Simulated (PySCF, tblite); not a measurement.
# C4H5BFO2 radical, a radical with neighbours: infrared bands, interaction energy and EPR parameters, part 2 of 2

tblite 0.8.0 and PySCF 2.14.0. Atoms count from 0, parts from 1. The steps go on from the part before.

## 6. Counterpoise and decomposition: PBE-D3(BJ)/6-31++G**

Job settings and geometry (Å):

```
{"job": {"kind": "inter", "xc": "PBE", "basis": "6-31++G**", "disp": "d3bj"}, "charge": 0, "multiplicity": 2, "parts": [{"atoms": "0-9", "charge": 0, "multiplicity": 2}, {"atoms": "10-12", "charge": 0, "multiplicity": 1}]}
B      0.124575     0.487824     1.330122
C      0.169000     0.241086    -0.188327
C     -0.373716    -1.049956    -0.763348
C      0.680242     1.148934    -1.002993
F      1.194815     2.314166    -0.700399
H     -0.297842    -0.366289     2.034521
H      0.519107     1.505156     1.781775
H      0.205222    -1.898943    -0.395358
H     -0.325795    -1.039575    -1.852842
H     -1.411642    -1.188491    -0.456924
O     -3.863535     3.452797     1.638279
C     -3.204962     2.555313     1.392816
O     -2.548906     1.654722     1.146670
```

Method: PBE-D3(BJ)/6-31++G** interaction energy, counterpoise and uncorrected, gas phase.

The program printed:

```text
part 1, own basis, geometry of the cluster
coarse grid: 8536 points
cycle   1  E = -241.5495562320  dE =  4.247e-01  |g| = 4.096e-01  |ddm| = 3.263e+00
cycle   2  E = -240.9046425418  dE =  6.449e-01  |g| = 1.116e+00  |ddm| = 3.378e+00
cycle   3  E = -241.6132997959  dE = -7.087e-01  |g| = 2.278e-01  |ddm| = 2.398e+00
cycle   4  E = -241.6399776954  dE = -2.668e-02  |g| = 7.218e-02  |ddm| = 9.887e-01
cycle   5  E = -241.6418093837  dE = -1.832e-03  |g| = 3.483e-02  |ddm| = 2.669e-01
cycle   6  E = -241.6422902028  dE = -4.808e-04  |g| = 1.126e-02  |ddm| = 8.399e-02
cycle   7  E = -241.6423519341  dE = -6.173e-05  |g| = 2.981e-03  |ddm| = 4.311e-02
cycle   8  E = -241.6423599587  dE = -8.025e-06  |g| = 9.999e-04  |ddm| = 1.053e-02
final grid: 83296 points
cycle   9  E = -241.6083224923  dE = -2.075e-05  |g| = 8.192e-03  |ddm| = 4.366e-02
cycle  10  E = -241.6082189078  dE =  1.036e-04  |g| = 1.689e-02  |ddm| = 4.447e-02
cycle  11  E = -241.6083494068  dE = -1.305e-04  |g| = 3.820e-03  |ddm| = 2.752e-02
cycle  12  E = -241.6083569749  dE = -7.568e-06  |g| = 7.724e-04  |ddm| = 1.165e-02
cycle  13  E = -241.6083572850  dE = -3.101e-07  |g| = 2.634e-04  |ddm| = 1.933e-03
cycle  14  E = -241.6083573262  dE = -4.117e-08  |g| = 8.329e-05  |ddm| = 4.386e-04
cycle  15  E = -241.6083573314  dE = -5.283e-09  |g| = 2.842e-05  |ddm| = 3.299e-04
cycle  16  E = -241.6083573327  dE = -1.223e-09  |g| = 1.109e-05  |ddm| = 1.506e-04
cycle  17  E = -241.6083573328  dE = -8.743e-11  |g| = 4.488e-06  |ddm| = 4.809e-05
converged SCF energy = -241.6083573328

part 2, own basis, geometry of the cluster
coarse grid: 3264 points
cycle   1  E = -188.2974815284  dE =  7.133e-01  |g| = 8.444e-01  |ddm| = 2.272e+00
cycle   2  E = -187.8497176955  dE =  4.478e-01  |g| = 1.775e+00  |ddm| = 1.629e+00
cycle   3  E = -188.4265540191  dE = -5.768e-01  |g| = 6.036e-02  |ddm| = 1.145e+00
cycle   4  E = -188.4273263426  dE = -7.723e-04  |g| = 2.594e-02  |ddm| = 7.199e-02
cycle   5  E = -188.4274375214  dE = -1.112e-04  |g| = 1.573e-02  |ddm| = 2.432e-02
cycle   6  E = -188.4274835840  dE = -4.606e-05  |g| = 3.391e-03  |ddm| = 1.151e-02
cycle   7  E = -188.4274857754  dE = -2.191e-06  |g| = 2.551e-04  |ddm| = 2.106e-03
final grid: 33624 points
cycle   8  E = -188.3935514322  dE =  2.515e-05  |g| = 1.557e-02  |ddm| = 1.811e-02
cycle   9  E = -188.3933886539  dE =  1.628e-04  |g| = 3.389e-02  |ddm| = 2.850e-02
cycle  10  E = -188.3935943060  dE = -2.057e-04  |g| = 2.914e-04  |ddm| = 1.978e-02
cycle  11  E = -188.3935943232  dE = -1.723e-08  |g| = 9.730e-05  |ddm| = 2.615e-04
cycle  12  E = -188.3935943233  dE = -1.048e-10  |g| = 9.736e-05  |ddm| = 1.136e-04
cycle  13  E = -188.3935943252  dE = -1.855e-09  |g| = 3.892e-06  |ddm| = 6.172e-05
cycle  14  E = -188.3935943252  dE = -3.382e-12  |g| = 3.229e-07  |ddm| = 3.063e-06
converged SCF energy = -188.3935943252

part 1, own basis, relaxed alone
coarse grid: 8536 points
cycle   1  E = -241.5491025147  dE =  4.274e-01  |g| = 4.103e-01  |ddm| = 3.273e+00
cycle   2  E = -240.8964925619  dE =  6.526e-01  |g| = 1.121e+00  |ddm| = 3.387e+00
cycle   3  E = -241.6133901157  dE = -7.169e-01  |g| = 2.278e-01  |ddm| = 2.416e+00
cycle   4  E = -241.6399833109  dE = -2.659e-02  |g| = 7.257e-02  |ddm| = 9.906e-01
cycle   5  E = -241.6418322623  dE = -1.849e-03  |g| = 3.491e-02  |ddm| = 2.667e-01
cycle   6  E = -241.6423166439  dE = -4.844e-04  |g| = 1.122e-02  |ddm| = 8.471e-02
cycle   7  E = -241.6423778808  dE = -6.124e-05  |g| = 2.993e-03  |ddm| = 4.298e-02
cycle   8  E = -241.6423859572  dE = -8.076e-06  |g| = 9.999e-04  |ddm| = 1.054e-02
final grid: 83296 points
cycle   9  E = -241.6083831003  dE = -2.013e-05  |g| = 8.276e-03  |ddm| = 4.715e-02
cycle  10  E = -241.6082756301  dE =  1.075e-04  |g| = 1.714e-02  |ddm| = 4.490e-02
cycle  11  E = -241.6084104522  dE = -1.348e-04  |g| = 3.870e-03  |ddm| = 2.790e-02
cycle  12  E = -241.6084182763  dE = -7.824e-06  |g| = 7.826e-04  |ddm| = 1.181e-02
cycle  13  E = -241.6084185945  dE = -3.182e-07  |g| = 2.608e-04  |ddm| = 1.941e-03
cycle  14  E = -241.6084186348  dE = -4.029e-08  |g| = 8.313e-05  |ddm| = 4.310e-04
cycle  15  E = -241.6084186401  dE = -5.305e-09  |g| = 2.830e-05  |ddm| = 3.276e-04
cycle  16  E = -241.6084186413  dE = -1.237e-09  |g| = 1.110e-05  |ddm| = 1.500e-04
cycle  17  E = -241.6084186414  dE = -8.640e-11  |g| = 4.491e-06  |ddm| = 4.845e-05
converged SCF energy = -241.6084186414

part 2, own basis, relaxed alone
coarse grid: 3264 points
cycle   1  E = -188.2974153332  dE =  7.135e-01  |g| = 8.440e-01  |ddm| = 2.273e+00
cycle   2  E = -187.8503768019  dE =  4.470e-01  |g| = 1.774e+00  |ddm| = 1.628e+00
cycle   3  E = -188.4263639380  dE = -5.760e-01  |g| = 6.022e-02  |ddm| = 1.144e+00
cycle   4  E = -188.4271463016  dE = -7.824e-04  |g| = 2.454e-02  |ddm| = 7.158e-02
cycle   5  E = -188.4272913593  dE = -1.451e-04  |g| = 1.881e-03  |ddm| = 1.996e-02
cycle   6  E = -188.4272919375  dE = -5.782e-07  |g| = 4.741e-04  |ddm| = 1.339e-03
final grid: 33624 points
cycle   7  E = -188.3935219324  dE =  2.756e-05  |g| = 1.610e-02  |ddm| = 1.813e-02
cycle   8  E = -188.3933461226  dE =  1.758e-04  |g| = 3.517e-02  |ddm| = 2.954e-02
cycle   9  E = -188.3935672968  dE = -2.212e-04  |g| = 1.606e-03  |ddm| = 2.061e-02
cycle  10  E = -188.3935677757  dE = -4.789e-07  |g| = 3.707e-04  |ddm| = 1.174e-03
cycle  11  E = -188.3935678029  dE = -2.715e-08  |g| = 4.063e-05  |ddm| = 2.547e-04
cycle  12  E = -188.3935678033  dE = -3.864e-10  |g| = 3.364e-06  |ddm| = 3.547e-05
converged SCF energy = -188.3935678033

cluster
final grid: 116920 points
cycle   1  E = -430.0029292669  dE = -1.359e-03  |g| = 1.604e-02  |ddm| = 1.591e+00
cycle   2  E = -430.0018680443  dE =  1.061e-03  |g| = 4.526e-02  |ddm| = 1.319e-01
cycle   3  E = -430.0030855162  dE = -1.217e-03  |g| = 3.528e-03  |ddm| = 9.216e-02
cycle   4  E = -430.0030918704  dE = -6.354e-06  |g| = 9.424e-04  |ddm| = 1.266e-02
cycle   5  E = -430.0030920832  dE = -2.128e-07  |g| = 6.524e-04  |ddm| = 1.345e-03
cycle   6  E = -430.0030922518  dE = -1.686e-07  |g| = 1.481e-04  |ddm| = 8.278e-04
cycle   7  E = -430.0030922603  dE = -8.548e-09  |g| = 4.086e-05  |ddm| = 2.757e-04
cycle   8  E = -430.0030922608  dE = -5.098e-10  |g| = 2.082e-05  |ddm| = 1.169e-04
converged SCF energy = -430.0030922608

part 1 in the basis of the cluster
final grid: 116920 points
cycle   1  E = -241.6085603882  dE = -2.052e-04  |g| = 2.648e-04  |ddm| = 1.328e+00
cycle   2  E = -241.6085603817  dE =  6.512e-09  |g| = 3.260e-04  |ddm| = 7.689e-03
cycle   3  E = -241.6085604302  dE = -4.851e-08  |g| = 1.497e-04  |ddm| = 1.626e-03
cycle   4  E = -241.6085604414  dE = -1.119e-08  |g| = 5.141e-05  |ddm| = 4.545e-04
cycle   5  E = -241.6085604429  dE = -1.451e-09  |g| = 1.628e-05  |ddm| = 2.243e-04
cycle   6  E = -241.6085604431  dE = -1.675e-10  |g| = 3.518e-06  |ddm| = 5.860e-05
converged SCF energy = -241.6085604431

part 2 in the basis of the cluster
final grid: 116920 points
cycle   1  E = -188.3939372492  dE = -3.427e-04  |g| = 3.744e-04  |ddm| = 8.608e-01
cycle   2  E = -188.3939372377  dE =  1.145e-08  |g| = 4.850e-04  |ddm| = 4.088e-03
cycle   3  E = -188.3939372658  dE = -2.812e-08  |g| = 3.240e-04  |ddm| = 5.289e-04
cycle   4  E = -188.3939372846  dE = -1.877e-08  |g| = 8.784e-05  |ddm| = 2.494e-04
cycle   5  E = -188.3939372859  dE = -1.264e-09  |g| = 3.750e-05  |ddm| = 7.952e-05
cycle   6  E = -188.3939372861  dE = -2.498e-10  |g| = 2.865e-06  |ddm| = 2.759e-05
converged SCF energy = -188.3939372861

Interaction energy (kcal/mol)
  counterpoise       -1.323
  uncorrected        -1.667
  dispersion part    -0.950
  deformation         0.023
  binding            -1.301

Decomposition of the uncorrected value (kcal/mol)
  electrostatic      -1.550
  Pauli               1.788
  orbital            -0.955
  dispersion         -0.950

Charge of each part in the cluster: -0.007 0.007
```

Wall time 79 s (1 thread of Arm Neoverse N1, shared host); peak memory 0.53 GiB.

Counterpoise interaction energy: -1.32 kcal/mol.

## 7. Interaction energy: BHandHLYP/6-311+G(2d,p)

The job, as its differences from that of step 6:

```diff
@@ -1,2 +1,2 @@
-{"job": {"kind": "inter", "xc": "PBE", "basis": "6-31++G**", "disp": "d3bj"}, "charge": 0, "multiplicity": 2, "parts": [{"atoms": "0-9", "charge": 0, "multiplicity": 2}, {"atoms": "10-12", "charge": 0, "multiplicity": 1}]}
+{"job": {"kind": "inter", "xc": "BHandHLYP", "basis": "6-311+G(2d,p)"}, "charge": 0, "multiplicity": 2, "parts": [{"atoms": "0-9", "charge": 0, "multiplicity": 2}, {"atoms": "10-12", "charge": 0, "multiplicity": 1}]}
 B      0.124575     0.487824     1.330122
```

With the program's defaults for keys left out, this is: BHandHLYP/6-311+G(2d,p) interaction energy, counterpoise and uncorrected, gas phase.

The program printed:

```text
part 1, own basis, geometry of the cluster
coarse grid: 8536 points
cycle   1  E = -241.7785333465  dE =  5.925e-01  |g| = 3.590e-01  |ddm| = 2.007e+00
cycle   2  E = -241.7708442257  dE =  7.689e-03  |g| = 4.186e-01  |ddm| = 7.542e-01
cycle   3  E = -241.8421189835  dE = -7.127e-02  |g| = 4.575e-02  |ddm| = 3.185e-01
cycle   4  E = -241.8439045161  dE = -1.786e-03  |g| = 2.291e-02  |ddm| = 1.264e-01
cycle   5  E = -241.8443378270  dE = -4.333e-04  |g| = 1.064e-02  |ddm| = 3.577e-02
cycle   6  E = -241.8444928198  dE = -1.550e-04  |g| = 5.368e-03  |ddm| = 2.166e-02
cycle   7  E = -241.8445854624  dE = -9.264e-05  |g| = 3.296e-03  |ddm| = 1.486e-02
cycle   8  E = -241.8446307568  dE = -4.529e-05  |g| = 2.124e-03  |ddm| = 9.023e-03
cycle   9  E = -241.8446641091  dE = -3.335e-05  |g| = 9.898e-04  |ddm| = 1.115e-02
cycle  10  E = -241.8446713383  dE = -7.229e-06  |g| = 3.489e-04  |ddm| = 6.208e-03
final grid: 83296 points
cycle  11  E = -241.8456895062  dE = -1.629e-05  |g| = 1.802e-03  |ddm| = 2.425e-02
cycle  12  E = -241.8456896094  dE = -1.032e-07  |g| = 1.860e-03  |ddm| = 3.565e-03
cycle  13  E = -241.8456910711  dE = -1.462e-06  |g| = 2.610e-04  |ddm| = 1.250e-03
cycle  14  E = -241.8456911046  dE = -3.358e-08  |g| = 1.244e-04  |ddm| = 3.421e-04
cycle  15  E = -241.8456911156  dE = -1.094e-08  |g| = 2.951e-05  |ddm| = 1.528e-04
cycle  16  E = -241.8456911174  dE = -1.804e-09  |g| = 1.477e-05  |ddm| = 7.684e-05
cycle  17  E = -241.8456911177  dE = -3.660e-10  |g| = 8.327e-06  |ddm| = 3.080e-05
converged SCF energy = -241.8456911177

part 2, own basis, geometry of the cluster
coarse grid: 3264 points
cycle   1  E = -188.4238292459  dE =  7.411e-01  |g| = 8.174e-01  |ddm| = 1.527e+00
cycle   2  E = -188.3585621050  dE =  6.527e-02  |g| = 1.063e+00  |ddm| = 9.413e-01
cycle   3  E = -188.5429526986  dE = -1.844e-01  |g| = 1.898e-02  |ddm| = 5.503e-01
cycle   4  E = -188.5430357984  dE = -8.310e-05  |g| = 6.065e-03  |ddm| = 1.911e-02
cycle   5  E = -188.5430434655  dE = -7.667e-06  |g| = 2.134e-03  |ddm| = 4.415e-03
final grid: 33624 points
cycle   6  E = -188.5508196476  dE = -5.718e-06  |g| = 3.409e-03  |ddm| = 9.103e-03
cycle   7  E = -188.5508172218  dE =  2.426e-06  |g| = 5.157e-03  |ddm| = 3.716e-03
cycle   8  E = -188.5508217525  dE = -4.531e-06  |g| = 4.237e-04  |ddm| = 2.373e-03
cycle   9  E = -188.5508217797  dE = -2.720e-08  |g| = 1.684e-04  |ddm| = 3.181e-04
cycle  10  E = -188.5508217852  dE = -5.498e-09  |g| = 4.962e-05  |ddm| = 9.544e-05
cycle  11  E = -188.5508217856  dE = -4.251e-10  |g| = 5.155e-06  |ddm| = 3.276e-05
converged SCF energy = -188.5508217856

part 1, own basis, relaxed alone
coarse grid: 8536 points
cycle   1  E = -241.7785197121  dE =  5.958e-01  |g| = 3.592e-01  |ddm| = 2.007e+00
cycle   2  E = -241.7705679541  dE =  7.952e-03  |g| = 4.191e-01  |ddm| = 7.559e-01
cycle   3  E = -241.8422272700  dE = -7.166e-02  |g| = 4.581e-02  |ddm| = 3.186e-01
cycle   4  E = -241.8440120602  dE = -1.785e-03  |g| = 2.323e-02  |ddm| = 1.267e-01
cycle   5  E = -241.8444503849  dE = -4.383e-04  |g| = 1.065e-02  |ddm| = 3.580e-02
cycle   6  E = -241.8446063103  dE = -1.559e-04  |g| = 5.360e-03  |ddm| = 2.183e-02
cycle   7  E = -241.8446991098  dE = -9.280e-05  |g| = 3.296e-03  |ddm| = 1.491e-02
cycle   8  E = -241.8447444977  dE = -4.539e-05  |g| = 2.125e-03  |ddm| = 9.039e-03
cycle   9  E = -241.8447779794  dE = -3.348e-05  |g| = 9.918e-04  |ddm| = 1.118e-02
cycle  10  E = -241.8447852741  dE = -7.295e-06  |g| = 3.493e-04  |ddm| = 6.243e-03
final grid: 83296 points
cycle  11  E = -241.8457956367  dE = -1.638e-05  |g| = 1.828e-03  |ddm| = 2.429e-02
cycle  12  E = -241.8457957162  dE = -7.950e-08  |g| = 1.895e-03  |ddm| = 3.575e-03
cycle  13  E = -241.8457972322  dE = -1.516e-06  |g| = 2.619e-04  |ddm| = 1.270e-03
cycle  14  E = -241.8457972656  dE = -3.342e-08  |g| = 1.231e-04  |ddm| = 3.284e-04
cycle  15  E = -241.8457972763  dE = -1.069e-08  |g| = 2.946e-05  |ddm| = 1.531e-04
cycle  16  E = -241.8457972781  dE = -1.788e-09  |g| = 1.497e-05  |ddm| = 7.500e-05
cycle  17  E = -241.8457972785  dE = -3.963e-10  |g| = 8.507e-06  |ddm| = 3.226e-05
converged SCF energy = -241.8457972785

part 2, own basis, relaxed alone
coarse grid: 3264 points
cycle   1  E = -188.4239370648  dE =  7.414e-01  |g| = 8.173e-01  |ddm| = 1.527e+00
cycle   2  E = -188.3587685344  dE =  6.517e-02  |g| = 1.062e+00  |ddm| = 9.410e-01
cycle   3  E = -188.5430241346  dE = -1.843e-01  |g| = 1.895e-02  |ddm| = 5.501e-01
cycle   4  E = -188.5431073383  dE = -8.320e-05  |g| = 5.930e-03  |ddm| = 1.910e-02
cycle   5  E = -188.5431151549  dE = -7.817e-06  |g| = 1.440e-03  |ddm| = 4.256e-03
final grid: 33624 points
cycle   6  E = -188.5508182735  dE = -6.639e-06  |g| = 2.103e-03  |ddm| = 8.708e-03
cycle   7  E = -188.5508181076  dE =  1.659e-07  |g| = 2.542e-03  |ddm| = 2.031e-03
cycle   8  E = -188.5508191553  dE = -1.048e-06  |g| = 1.613e-04  |ddm| = 1.319e-03
cycle   9  E = -188.5508191613  dE = -5.978e-09  |g| = 6.903e-05  |ddm| = 1.642e-04
cycle  10  E = -188.5508191623  dE = -9.890e-10  |g| = 1.465e-05  |ddm| = 5.405e-05
converged SCF energy = -188.5508191623

cluster
final grid: 116920 points
cycle   1  E = -430.3972841526  dE = -9.268e-04  |g| = 8.187e-03  |ddm| = 5.541e-01
cycle   2  E = -430.3972964682  dE = -1.232e-05  |g| = 8.516e-03  |ddm| = 4.064e-02
cycle   3  E = -430.3973287878  dE = -3.232e-05  |g| = 1.729e-03  |ddm| = 6.448e-03
cycle   4  E = -430.3973300381  dE = -1.250e-06  |g| = 7.905e-04  |ddm| = 2.973e-03
cycle   5  E = -430.3973303322  dE = -2.941e-07  |g| = 3.573e-04  |ddm| = 1.165e-03
cycle   6  E = -430.3973304081  dE = -7.597e-08  |g| = 8.858e-05  |ddm| = 3.969e-04
cycle   7  E = -430.3973304259  dE = -1.776e-08  |g| = 4.804e-05  |ddm| = 2.585e-04
cycle   8  E = -430.3973304318  dE = -5.924e-09  |g| = 2.991e-05  |ddm| = 1.309e-04
cycle   9  E = -430.3973304347  dE = -2.831e-09  |g| = 1.592e-05  |ddm| = 9.295e-05
cycle  10  E = -430.3973304358  dE = -1.145e-09  |g| = 9.491e-06  |ddm| = 6.221e-05
cycle  11  E = -430.3973304363  dE = -4.812e-10  |g| = 4.462e-06  |ddm| = 4.633e-05
converged SCF energy = -430.3973304363

part 1 in the basis of the cluster
final grid: 116920 points
cycle   1  E = -241.8457854304  dE = -9.426e-05  |g| = 6.748e-04  |ddm| = 3.602e-01
cycle   2  E = -241.8457859331  dE = -5.027e-07  |g| = 6.957e-05  |ddm| = 2.605e-02
cycle   3  E = -241.8457859390  dE = -5.857e-09  |g| = 2.883e-05  |ddm| = 2.455e-03
cycle   4  E = -241.8457859393  dE = -3.308e-10  |g| = 9.345e-06  |ddm| = 7.001e-05
converged SCF energy = -241.8457859393

part 2 in the basis of the cluster
final grid: 116920 points
cycle   1  E = -188.5509875035  dE = -1.639e-04  |g| = 1.287e-03  |ddm| = 5.525e-01
cycle   2  E = -188.5509882271  dE = -7.236e-07  |g| = 2.113e-04  |ddm| = 3.765e-02
cycle   3  E = -188.5509882238  dE =  3.301e-09  |g| = 2.958e-04  |ddm| = 2.928e-03
cycle   4  E = -188.5509882387  dE = -1.489e-08  |g| = 2.545e-05  |ddm| = 1.933e-04
cycle   5  E = -188.5509882388  dE = -8.930e-11  |g| = 1.254e-05  |ddm| = 3.055e-05
converged SCF energy = -188.5509882388

Interaction energy (kcal/mol)
  counterpoise       -0.349
  uncorrected        -0.512
  dispersion part     0.000
  deformation         0.065
  binding            -0.284

Decomposition of the uncorrected value (kcal/mol)
  electrostatic      -1.485
  Pauli               1.583
  orbital            -0.611
  dispersion          0.000

Charge of each part in the cluster: -0.006 0.006
```

Run time: 1.9 min. Hardware: 1 thread of Arm Neoverse N1, shared host; peak memory 0.66 GiB.

In short: -0.35 kcal/mol with counterpoise, basis-set superposition error 0.16.

## 8. Comparing the runs

Energies in kcal/mol, with wall time:

```csv
run,counterpoise,BSSE,electrostatic,Pauli,orbital,dispersion,time
PBE0-D3(BJ)/def2-SVPD,-1.37,0.69,-1.35,1.50,-1.27,-0.94,1.7 min
PBE-D3(BJ)/6-31++G**,-1.32,0.34,-1.55,1.79,-0.95,-0.95,79 s
"BHandHLYP/6-311+G(2d,p)",-0.35,0.16,-1.48,1.58,-0.61,–,1.9 min
```

## 9. What came out

This closing draws on all 2 parts.

| quantity | value |
| --- | --- |
| binding energy (GFN1-xTB) | -1.07 kcal/mol |
| strongest single infrared mode (GFN1-xTB) | 2610 cm⁻¹ |
| interaction energy, counterpoise (PBE0-D3(BJ)/def2-SVPD) | -1.37 kcal/mol |
| superposition error | 0.69 kcal/mol |
| binding energy (with deformation) | -1.30 kcal/mol |
| ΔG of binding, 298 K, 1 atm (xTB thermal terms) | +7.3 kcal/mol |
| g(iso) (B3LYP) | 2.00258 |
| ⟨S²⟩ | 0.761 (exact 0.75) |
| largest a(iso) | 13C on C3, 514.4 MHz |
| range of the interaction energy over the runs of this table | -1.37 to -0.35 kcal/mol |

What this shows: In the structure that the search hands on, at its xTB geometry, the leading contact, judged by the atoms' radii, is B0···O12 (inside the van der Waals sum, 2.92 Å). No mode is clearly imaginary at GFN1-xTB; the softest is at -4 cm⁻¹, numerical noise about zero. The attractive terms split as electrostatic 38 %, orbital 36 %, dispersion 26 %, against 1.50 kcal/mol of Pauli repulsion. The terms sum to the uncorrected energy, so the orbital term holds the superposition error. The superposition error is 51 % of the corrected value, which is itself small. With harmonic xTB thermal terms the free energy of binding in the gas phase is about +7.3 kcal/mol; soft modes make that rough. The geometry is that of tight binding, not a minimum at this level, so the binding values are rough. A part with a negative deformation was relaxed at another level. C3 carries the largest spin population, 0.94 e. The isotropic g lies 0.3 ppt above the free-electron value. The interaction energy runs from -1.37 (PBE0-D3(BJ)/def2-SVPD) to -0.35 kcal/mol (BHandHLYP/6-311+G(2d,p)). Some runs hold a dispersion term and some don't.
